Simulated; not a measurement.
# In2P2Pd (element-swapped structure): how the settings move a single-point run, part 2 of 2

Question: which choices in the input matter for In2P2Pd (element-swapped structure)?

Reference level DFT r2SCAN, plane waves, PAW, scalar-relativistic, no spin polarisation. Earlier steps stand in the parts before.

**4. Changing settings: ecutwfc 550 eV**

input.yaml reads:

```yaml
crystal:
  lattice:
    - [0.0, 4.129426, 0.0]
    - [4.129426, 0.0, 0.0]
    - [2.064713, 2.064713, -5.700615]
  atoms:
    - { symbol: P, position: [0.375, 0.375, 0.25] }
    - { symbol: P, position: [0.625, 0.625, 0.75] }
    - { symbol: Pd, position: [0.0, 0.0, 0.0] }
    - { symbol: In, position: [0.75, 0.25, 0.5] }
    - { symbol: In, position: [0.25, 0.75, 0.5] }
  symmetry: { tolerance: 0.0003 }
kpoints:
  mp_grid: { grid: [5, 5, 5], shift: [0, 0, 0] }
magnetization:
  spin_polarized: false
scf:
  occupations: { method: fermi_dirac, width: 0.0527 }
hamiltonian:
  pseudopotentials: { kind: paw }
  xc: r2scan
basis:
  ecutwfc: "550 eV"
output:
  forces: true
  stress: true
  eigenvalues: true
  write_density: true
  write_potential: true
  elf: true
  volumetric_format: npy
```

On the command line:

```
$ dft run input.yaml --threads 1 --pin off --max-ram 2560MiB --backend cpu --events-out ev --progress --plain --runs-dir out
```

The log of the run:

```text
Warning: RAYON_NUM_THREADS=1 ignored (pool sized by the plan → 1); use --threads N
Engine: dft, x86_64-unknown-linux-gnu
Pseudopotentials: kind: paw
Pseudopotential: P, paw, valence charge 5, recommended cutoff 500 eV (meta_gga), P.paw
Pseudopotential: Pd, paw, valence charge 18, recommended cutoff 500 eV (meta_gga), Pd.paw
Pseudopotential: In, paw, valence charge 13, recommended cutoff 500 eV (meta_gga), In.paw
Functional definition: r2SCAN
  parameter k0 = 0.174
  parameter k1 = 0.065
  parameter a1 = 4.9479
  exchange = r2scan_x(k0 = k0, k1 = k1, a1 = a1)
  correlation = r2scan_c
Crystal: 5 atoms, lattice volume = 97.208 Å³
Basis set: ecut = 550 eV, 2805 PW (Γ), exchange–correlation on 128×128×200 points (64 copies of the dense FFT grid, shifted against one another)
Bands: 33, of which v1, the nominal top of the filled ones, is band 27 counted from 1 (26 counted from 0)
Symmetry: 16 space group operations
Space group: I4/mmm (ITA 139), of the structure as read, at distance tolerance 1.4e-3 Å
k-points: 18 of 125
Non-local potential: P, projectors of the file, l = 0: 2, l = 1: 2, l = 2: 2
Non-local potential: Pd, projectors of the file, l = 0: 2, l = 1: 2, l = 2: 2, l = 3: 1
Non-local potential: In, projectors of the file, l = 0: 2, l = 1: 2, l = 2: 2, l = 3: 2
PAW form: soft (Blöchl's): semilocal exchange-correlation on the pseudo side does not see the compensation charge
PAW frozen core: P, regenerated for the run's functional (the file was generated under x = pbe(κ = 0.804, μ = 0.2195149727645171), c = pbe(β = 0.06672455060314922))
PAW frozen core: Pd, regenerated for the run's functional (the file was generated under x = pbe(κ = 0.804, μ = 0.2195149727645171), c = pbe(β = 0.06672455060314922))
PAW frozen core: In, regenerated for the run's functional (the file was generated under x = pbe(κ = 0.804, μ = 0.2195149727645171), c = pbe(β = 0.06672455060314922))
PAW one-centre angular grid: P, 302 points (default); XC on 160 Gauss nodes
PAW one-centre angular grid: Pd, 590 points (default); XC on 160 Gauss nodes
PAW one-centre angular grid: In, 590 points (default); XC on 289 of its mesh's 2783 points in the sphere
Initial density: superposition of atomic densities (neutral atoms: chi_scale 0, normalization atom), corrected by the library's trained network
Initial wavefunctions: pseudopotential atomic-orbital guess
Functional: x = r2scan, c = r2scan; τ floored in thin density (d = 2e-4 eV/Å³)
SCF iter   1: F=—  HF=-19724.586512 eV  |F-HF|=—  |Δ(HF+E_count)|=         —  Δρ=2.01e-2  dr2=5.36e-1  dr2_τ=4.55e-2  ethr=1.77e-3  ⟨swp⟩=8.3  Hψ=2900  notcnv=0  defer=1
preconditioner: auto → Kerker (q_TF=auto, 2.474 Å⁻¹)  [metal: Δε(μ)=0.031 eV  Ē_g=12.579 eV  σ=0.053 eV  W_gap=0.14  n_scr=32 (ndim 8)  ℏωp=25.5 eV  f_vac=0.000  D(μ)=2.57/eV (n_scr^D=14)]
SCF iter   2: F=—  HF=-19724.541961 eV  |F-HF|=—  |Δ(HF+E_count)|=   4.46e-2  Δρ=7.41e-3  dr2=2.36e-2  dr2_τ=1.14e-2  ethr=9.93e-4  ⟨swp⟩=2.1  Hψ=942  notcnv=0  defer=16
SCF iter   3: F=—  HF=-19724.543620 eV  |F-HF|=—  |Δ(HF+E_count)|=   1.66e-3  Δρ=3.73e-3  dr2=1.05e-2  dr2_τ=3.14e-4  ethr=4.36e-5  ⟨swp⟩=2.1  Hψ=1054  notcnv=0  defer=16
SCF iter   4: F=—  HF=-19724.543065 eV  |F-HF|=—  |Δ(HF+E_count)|=   5.55e-4  Δρ=8.52e-4  dr2=7.59e-4  dr2_τ=4.45e-5  ethr=1.94e-5  ⟨swp⟩=2.8  Hψ=1009  notcnv=0  defer=16
SCF iter   5: F=—  HF=-19724.543143 eV  |F-HF|=—  |Δ(HF+E_count)|=   7.75e-5  Δρ=2.55e-4  dr2=9.05e-5  dr2_τ=1.48e-6  ethr=1.41e-6  ⟨swp⟩=2.1  Hψ=753  notcnv=0  defer=16
SCF iter   6: F=—  HF=-19724.543158 eV  |F-HF|=—  |Δ(HF+E_count)|=   1.50e-5  Δρ=7.04e-5  dr2=6.96e-6  dr2_τ=1.27e-7  ethr=1.68e-7  ⟨swp⟩=2.0  Hψ=816  notcnv=0  defer=16
SCF iter   7: F=—  HF=-19724.543159 eV  |F-HF|=—  |Δ(HF+E_count)|=   1.67e-6  Δρ=1.84e-5  dr2=4.38e-7  dr2_τ=9.14e-9  ethr=1.29e-8  ⟨swp⟩=2.2  Hψ=847  notcnv=0  defer=16
SCF iter   8: F=-19724.543159 eV  HF=-19724.543159 eV  |F-HF|=5.17e-9  |Δ(HF+E_count)|=   1.24e-7  Δρ=4.48e-6  dr2=4.23e-8  dr2_τ=6.18e-10  ethr=1.85e-10  ⟨swp⟩=15.0  Hψ=4775  notcnv=0
SCF 1 converged in 8 iterations: F = -19724.543159 eV  dr2 = 4.23e-8
SCF converged after 8 iterations
Free energy (F): -19724.543159 eV
Harris-Foulkes:  -19724.543159 eV  (|F-HF|=5.17e-9)
Internal energy: -19724.521757 eV  (E = F + TS)
E sigma→0 (E₀):  -19724.532458 eV
Entropy (-TS):   -0.021403 eV (-4.281 meV/atom)
Fermi energy:    11.567094 eV
--- Per-component energies (eV) ---
  E_band       = -270.975243
  E_kinetic    = 1155.390337
  E_local      = -4981.554247  (includes V_loc(G=0)·N_el)
  E_nonlocal   = 1027.594691
  E_hartree    = 2032.219489
  E_xc         = -680.710772
  E_vxc        = -578.200123  (∫ρ·V_xc dr)
  E_paw        = -13297.729512  (= ΣΔE_a)
  E_vpaw       = -996.425450  (= ΣTr[D̂ρ^β])
  E_aug_tail   = 0.000071  (compensation charges beyond the density's cutoff)
  E_vtau       = 37.777577  (kinetic-family band-sum trace: ∫τ·v_τ [+ j·A + Jᵃ·Aᵃ] dr)
  E_ewald      = -4981.029135
  E_core_change = 1.297321  (= ΣΔE_core)
  E_smearing   = -0.021403  (= −TS)
  E_closure    = -0.000000  (closes the sum)
  Σ components = -19724.543159   (vs F -19724.543159, Δ=0.00e0)
--- Forces (eV/Å), atoms counted from 1 ---
  atom   1  P     -0.00000000     0.00000000     2.28098135
  atom   2  P      0.00000000     0.00000000    -2.28098135
  atom   3  Pd     0.00000000     0.00000000     0.00000000
  atom   4  In    -0.00000000     0.00000000     0.00000000
  atom   5  In     0.00000000     0.00000000     0.00000000
  max |Σ_I F_I| component: 6.94e-18 eV/Å
--- Stress (GPa, compression-positive) ---
       16.681804       0.000000      -0.000000
        0.000000      16.681804      -0.000000
       -0.000000      -0.000000      12.476672
  P = ⅓ Tr σ = 15.2801 GPa (152.801 kbar)
--- Band table (eV; the first three rows and the last of 18) ---
  k-point 0: bands = ["-73.4515", "-38.5003", "-38.4171", "-38.4171", "-5.1179", "-4.9212", "-4.6073", "-4.4742", "-4.4742", "-4.0609", "-4.0609", "-3.9080", "-3.8995", "-3.5513", "-2.4054", "1.1825", "5.0008", "7.1681", "7.1681", "9.7655", "9.8540", "9.8540", "10.3579", "10.4322", "10.6577", "10.6577", "10.9455", "11.2403", "11.5645", "13.9473", "15.0210", "16.8005", "17.0981"]
  k-point 1: bands = ["-73.4515", "-38.5004", "-38.4171", "-38.4171", "-5.1229", "-4.9212", "-4.6068", "-4.4741", "-4.4741", "-4.0610", "-4.0610", "-3.9080", "-3.9002", "-3.5513", "-2.2945", "0.7734", "5.7177", "7.1426", "7.1426", "9.6316", "9.7733", "9.7733", "10.0345", "10.4311", "10.6587", "10.9058", "10.9058", "11.1849", "12.4524", "12.9206", "14.9714", "16.0893", "16.0893"]
  k-point 2: bands = ["-73.4515", "-38.5004", "-38.4171", "-38.4171", "-5.1307", "-4.9211", "-4.6061", "-4.4738", "-4.4738", "-4.0612", "-4.0612", "-3.9080", "-3.9013", "-3.5513", "-2.0731", "0.1860", "7.1036", "7.1036", "7.2981", "9.1176", "9.4731", "9.6803", "9.6803", "9.8228", "10.4294", "11.3286", "11.3286", "11.5309", "12.1449", "13.6590", "14.8759", "15.1284", "15.1284"]
  k-point 17: bands = ["-73.4515", "-38.5002", "-38.4181", "-38.4181", "-4.7624", "-4.7343", "-4.6650", "-4.5605", "-4.3298", "-4.2434", "-4.0400", "-4.0023", "-3.9467", "-3.8663", "-0.1670", "1.0012", "4.4348", "4.4640", "6.6432", "7.0612", "7.2713", "9.6358", "10.1175", "10.4770", "10.6678", "10.7655", "11.0017", "11.6789", "14.0433", "15.0959", "16.2173", "17.0615", "17.2363"]
```

Wall time 10 s (1 thread of an x86-64 CPU, shared host); peak memory 0.74 GiB.

Changing the cutoff moves the energy by -0.8 meV/atom. More plane waves (550 against 500 eV) lower the energy, so the reference carries about that much basis error.

**5. Variant: hubbard.sites [{species: Pd, l: d, u_eff: 5.0}], hubbard.double_counting fll**

input.yaml reads:

```yaml
crystal:
  lattice:
    - [0.0, 4.129426, 0.0]
    - [4.129426, 0.0, 0.0]
    - [2.064713, 2.064713, -5.700615]
  atoms:
    - { symbol: P, position: [0.375, 0.375, 0.25] }
    - { symbol: P, position: [0.625, 0.625, 0.75] }
    - { symbol: Pd, position: [0.0, 0.0, 0.0] }
    - { symbol: In, position: [0.75, 0.25, 0.5] }
    - { symbol: In, position: [0.25, 0.75, 0.5] }
  symmetry: { tolerance: 0.0003 }
kpoints:
  mp_grid: { grid: [5, 5, 5], shift: [0, 0, 0] }
magnetization:
  spin_polarized: false
scf:
  occupations: { method: fermi_dirac, width: 0.0527 }
hamiltonian:
  pseudopotentials: { kind: paw }
  xc: r2scan
  hubbard: { sites: [{ species: Pd, l: d, u_eff: 5.0 }], double_counting: fll }
basis:
  ecutwfc: 500
output:
  forces: true
  stress: true
  eigenvalues: true
  write_density: true
  write_potential: true
  elf: true
  volumetric_format: npy
```

On the command line:

```
$ dft run input.yaml --threads 1 --pin off --max-ram 2560MiB --backend cpu --events-out ev --progress --plain --runs-dir out
```

The log of the run:

```text
Warning: RAYON_NUM_THREADS=1 ignored (pool sized by the plan → 1); use --threads N
P: projections on atomic orbitals take those of the free atom [Ne] 3s2 3p3, of charge +0.00 (hamiltonian.pseudopotentials.projection_atoms); the dataset's partial waves leave at most 1.0e-7 of an orbital's norm unspanned inside its sphere
Pd: projections on atomic orbitals take those of the free atom [Ar 3d10] 4s2 4p6 4d10, of charge +0.00 (hamiltonian.pseudopotentials.projection_atoms); the dataset's partial waves leave at most 1.0e-5 of an orbital's norm unspanned inside its sphere
In: projections on atomic orbitals take those of the free atom [Kr] 4d10 5s2 5p1, of charge +0.00 (hamiltonian.pseudopotentials.projection_atoms); the dataset's partial waves leave at most 3.8e-6 of an orbital's norm unspanned inside its sphere
[... 11 set-up lines as earlier in the session ...]
Crystal: 5 atoms, lattice volume = 97.208 Å³
Basis set: ecut = 500 eV, 2477 PW (Γ), exchange–correlation on 128×128×192 points (64 copies of the dense FFT grid, shifted against one another)
Bands: 33, of which v1, the nominal top of the filled ones, is band 27 counted from 1 (26 counted from 0)
[... 2 set-up lines as earlier in the session ...]
k-points: 18 of 125
[... 10 set-up lines as earlier in the session ...]
Initial density: superposition of atomic densities (chi_scale 0.1, normalization cell, long waves of neutral atoms under a Hubbard term (reshape's long-wave potential 0.04 eV rms, cloud 2.81 Å wide))
[... 2 set-up lines as earlier in the session ...]
SCF iter   1: F=—  HF=-19726.074376 eV  |F-HF|=—  |Δ(HF+E_count)|=         —  Δρ=9.51e-2  dr2=1.90e1  dr2_τ=4.95e-1  ethr=3.10e-3  ⟨swp⟩=8.8  Hψ=2950  notcnv=0
preconditioner: auto → Kerker (q_TF=auto, 2.474 Å⁻¹)  [metal: Δε(μ)=0.038 eV  Ē_g=12.775 eV  σ=0.053 eV  W_gap=0.17  n_scr=32 (ndim 8)  ℏωp=25.5 eV  f_vac=0.000  D(μ)=3.66/eV (n_scr^D=32)]
SCF iter   2: F=—  HF=-19724.098397 eV  |F-HF|=—  |Δ(HF+E_count)|=    1.98e0  Δρ=3.82e-2  dr2=1.45e0  dr2_τ=4.17e-1  ethr=3.10e-3  ⟨swp⟩=3.5  Hψ=1420  notcnv=0  defer=13
preconditioner: auto → Resta (q_TF=auto, 2.474 Å⁻¹)  ε∞=4.9  [insulator: Δε(μ)=0.208 eV  Ē_g=12.977 eV  σ=0.053 eV  W_gap=0.72  n_scr=32 (ndim 8)  ℏωp=25.5 eV  f_vac=0.000  D(μ)=0.86/eV (n_scr^D=2)  ε∞_Penn≈4.9]
SCF iter   3: F=—  HF=-19723.925793 eV  |F-HF|=—  |Δ(HF+E_count)|=   1.73e-1  Δρ=1.64e-2  dr2=3.53e-1  dr2_τ=1.32e-2  ethr=2.69e-3  ⟨swp⟩=2.0  Hψ=956  notcnv=0  defer=18
SCF iter   4: F=—  HF=-19723.912743 eV  |F-HF|=—  |Δ(HF+E_count)|=   1.30e-2  Δρ=3.60e-3  dr2=2.15e-2  dr2_τ=5.93e-4  ethr=6.53e-4  ⟨swp⟩=3.0  Hψ=914  notcnv=0  defer=18
SCF iter   5: F=—  HF=-19723.910029 eV  |F-HF|=—  |Δ(HF+E_count)|=   2.71e-3  Δρ=1.10e-3  dr2=2.17e-3  dr2_τ=6.72e-5  ethr=3.98e-5  ⟨swp⟩=2.6  Hψ=1169  notcnv=0  defer=18
SCF iter   6: F=—  HF=-19723.909924 eV  |F-HF|=—  |Δ(HF+E_count)|=   1.04e-4  Δρ=2.99e-4  dr2=1.52e-4  dr2_τ=5.78e-6  ethr=4.03e-6  ⟨swp⟩=2.1  Hψ=739  notcnv=0  defer=18
SCF iter   7: F=—  HF=-19723.909910 eV  |F-HF|=—  |Δ(HF+E_count)|=   1.42e-5  Δρ=7.62e-5  dr2=9.22e-6  dr2_τ=1.11e-7  ethr=2.82e-7  ⟨swp⟩=2.1  Hψ=800  notcnv=0  defer=18
SCF iter   8: F=—  HF=-19723.909905 eV  |F-HF|=—  |Δ(HF+E_count)|=   5.07e-6  Δρ=2.72e-5  dr2=8.46e-7  dr2_τ=2.23e-8  ethr=1.71e-8  ⟨swp⟩=2.1  Hψ=990  notcnv=0  defer=18
SCF iter   9: F=-19723.909905 eV  HF=-19723.909905 eV  |F-HF|=7.68e-9  |Δ(HF+E_count)|=   1.59e-7  Δρ=4.33e-6  dr2=1.78e-8  dr2_τ=9.41e-10  ethr=1.85e-10  ⟨swp⟩=17.6  Hψ=5056  notcnv=0
SCF 1 converged in 9 iterations: F = -19723.909905 eV  dr2 = 1.78e-8
  Residual-converged pass: ⟨swp⟩=1.0  Hψ=666  notcnv=0  max |occ|·‖R‖ = 7.0e-9 eV (tolerance 1.0e-8 eV)  dr2=1.78e-8  dr2_τ=9.41e-10  dr2_onsite=4.96e-10  max |Δocc| = 5.5e-10
SCF converged after 9 iterations
Free energy (F): -19723.909905 eV
Harris-Foulkes:  -19723.909905 eV  (|F-HF|=7.68e-9)
Internal energy: -19723.897162 eV  (E = F + TS)
E sigma→0 (E₀):  -19723.903533 eV
Entropy (-TS):   -0.012743 eV (-2.549 meV/atom)
Fermi energy:    11.414860 eV
--- Per-component energies (eV) ---
  E_band       = -284.562004
  E_kinetic    = 1158.498141
  E_local      = -4994.602854  (includes V_loc(G=0)·N_el)
  E_nonlocal   = 1028.699305
  E_hartree    = 2042.934929
  E_xc         = -681.077744
  E_vxc        = -578.741047  (∫ρ·V_xc dr)
  E_hubbard    = 0.464881  (on-site DFT+U / exact-exchange correction)
  E_vhub       = -23.595908  (the Hubbard potential's part of the band-sum identity)
  E_paw        = -13299.082134  (= ΣΔE_a)
  E_vpaw       = -998.505096  (= ΣTr[D̂ρ^β])
  E_aug_tail   = 0.000128  (compensation charges beyond the density's cutoff)
  E_vtau       = 37.810525  (kinetic-family band-sum trace: ∫τ·v_τ [+ j·A + Jᵃ·Aᵃ] dr)
  E_ewald      = -4981.029135
  E_core_change = 1.297321  (= ΣΔE_core)
  E_smearing   = -0.012743  (= −TS)
  E_closure    = 0.000000  (closes the sum)
  Σ components = -19723.909905   (vs F -19723.909905, Δ=0.00e0)
--- Forces (eV/Å), atoms counted from 1 ---
  atom   1  P     -0.00000000     0.00000000     2.07121414
  atom   2  P      0.00000000     0.00000000    -2.07121414
  atom   3  Pd     0.00000000     0.00000000     0.00000000
  atom   4  In    -0.00000000     0.00000000    -0.00000000
  atom   5  In     0.00000000     0.00000000    -0.00000000
  max |Σ_I F_I| component: 2.78e-17 eV/Å
--- Stress (GPa, compression-positive) ---
       17.408839       0.000000      -0.000000
        0.000000      17.408839      -0.000000
       -0.000000      -0.000000      13.477939
  P = ⅓ Tr σ = 16.0985 GPa (160.985 kbar)
--- Band table (eV; the first three rows and the last of 18) ---
  k-point 0: bands = ["-72.5012", "-37.5901", "-37.5036", "-37.5036", "-5.2711", "-5.0778", "-4.7645", "-4.6298", "-4.6298", "-4.2188", "-4.2188", "-4.0654", "-4.0567", "-3.7089", "-2.4978", "1.0976", "4.8054", "6.8228", "6.8228", "8.0882", "8.7543", "8.9152", "9.2111", "9.2111", "9.8013", "9.8013", "10.8323", "11.1799", "11.5740", "13.8886", "14.9404", "16.8183", "17.0092"]
  k-point 1: bands = ["-72.5012", "-37.5901", "-37.5036", "-37.5036", "-5.2767", "-5.0777", "-4.7640", "-4.6303", "-4.6303", "-4.2188", "-4.2188", "-4.0654", "-4.0579", "-3.7089", "-2.3907", "0.6968", "5.5011", "6.8755", "6.8755", "8.0318", "8.7532", "8.7798", "8.7798", "8.7842", "10.3193", "10.3193", "10.4231", "10.9741", "12.4475", "12.8865", "14.8945", "16.0407", "16.0407"]
  k-point 2: bands = ["-72.5012", "-37.5901", "-37.5036", "-37.5036", "-5.2854", "-5.0775", "-4.7632", "-4.6311", "-4.6311", "-4.2188", "-4.2188", "-4.0653", "-4.0598", "-3.7089", "-2.1786", "0.1248", "6.9808", "6.9808", "6.9984", "7.9471", "8.3693", "8.3693", "8.5232", "8.7513", "9.1067", "10.9066", "10.9066", "11.2083", "11.9892", "13.6621", "14.8077", "15.0990", "15.0990"]
  k-point 17: bands = ["-72.5011", "-37.5899", "-37.5046", "-37.5046", "-4.9173", "-4.8864", "-4.8220", "-4.7175", "-4.4865", "-4.4002", "-4.1978", "-4.1601", "-4.1030", "-4.0246", "-0.2952", "0.8867", "4.2403", "4.2730", "6.4141", "6.6583", "7.1991", "8.5677", "8.9172", "8.9945", "9.0107", "9.3977", "10.2371", "11.7245", "14.0047", "15.0759", "16.1277", "17.1314", "17.2849"]
Occupation matrices written to <dir>
```

Wall time 9.9 s (1 thread of an x86-64 CPU, shared host); peak memory 0.77 GiB.

Changing the Hubbard U moves the energy by +125.9 meV/atom, and the pressure goes from 15.3 to 16.1 GPa and the largest force goes from 2.28 to 2.07 eV/Å. The U term adds an energy of its own, so the shift says nothing about which run is better.

**6. Side by side**

What follows sums up all 2 parts.

```
                                                                            run     ending                                          energy change  pressure (GPa)  gap (eV)  force (eV/Å)  cycles   time
                                                                      reference  converged                                                      0            15.3      0.00          2.28       8  7.1 s
                                        1: preconditioner resta, ecutwfc 450 eV  converged                                          +1.5 meV/atom            15.3      0.00          2.28       9  7.8 s
                                                              2: ecutwfc 550 eV  converged                                          -0.8 meV/atom            15.3      0.00          2.28       8   10 s
3: hubbard.sites [{species: Pd, l: d, u_eff: 5.0}], hubbard.double_counting fll  converged  +125.9 meV/atom (U changed: no physical gain or loss)            16.1      0.00          2.07       9  9.9 s
```

Times don't compare one to one where runs were asked for different outputs or read a saved state (see the inputs); cycles may leave out searches for a lower state.

Residual by cycle in the longest SCF loop of each run; runs are numbered as in the table. The quantity is the density residual dr2, in eV.

```
cycle  reference    run 1   run 2    run 3
    1      0.537    0.537   0.536       19
    2     0.0237     2.93  0.0236     1.45
    3     0.0108    0.114  0.0105    0.353
    4     9.4e-4  0.00345  7.6e-4   0.0215
    5     9.3e-5  0.00212  9.1e-5  0.00217
    6     8.0e-6   1.3e-4  7.0e-6   1.5e-4
    7     3.8e-7   2.3e-6  4.4e-7   9.2e-6
    8     3.4e-8   1.7e-7  4.2e-8   8.5e-7
    9          -   3.3e-8       -   1.8e-8
```

**Reading.** Of the converged runs whose energies compare with the reference's, «preconditioner resta, ecutwfc 450 eV» moves the energy most (+1.5 meV/atom). Run 1 ran under the cutoff that the potentials recommend, as the log warns, so basis error is mixed into its values. A changed U is a change of model: its shifts are not errors of convergence. The structure is not at rest: the sound run finds 15 GPa, so these are no properties of the relaxed crystal. 

The reference is no final answer either: its mesh is coarse for a cell with so small a gap or none; the structure is made up and not relaxed.
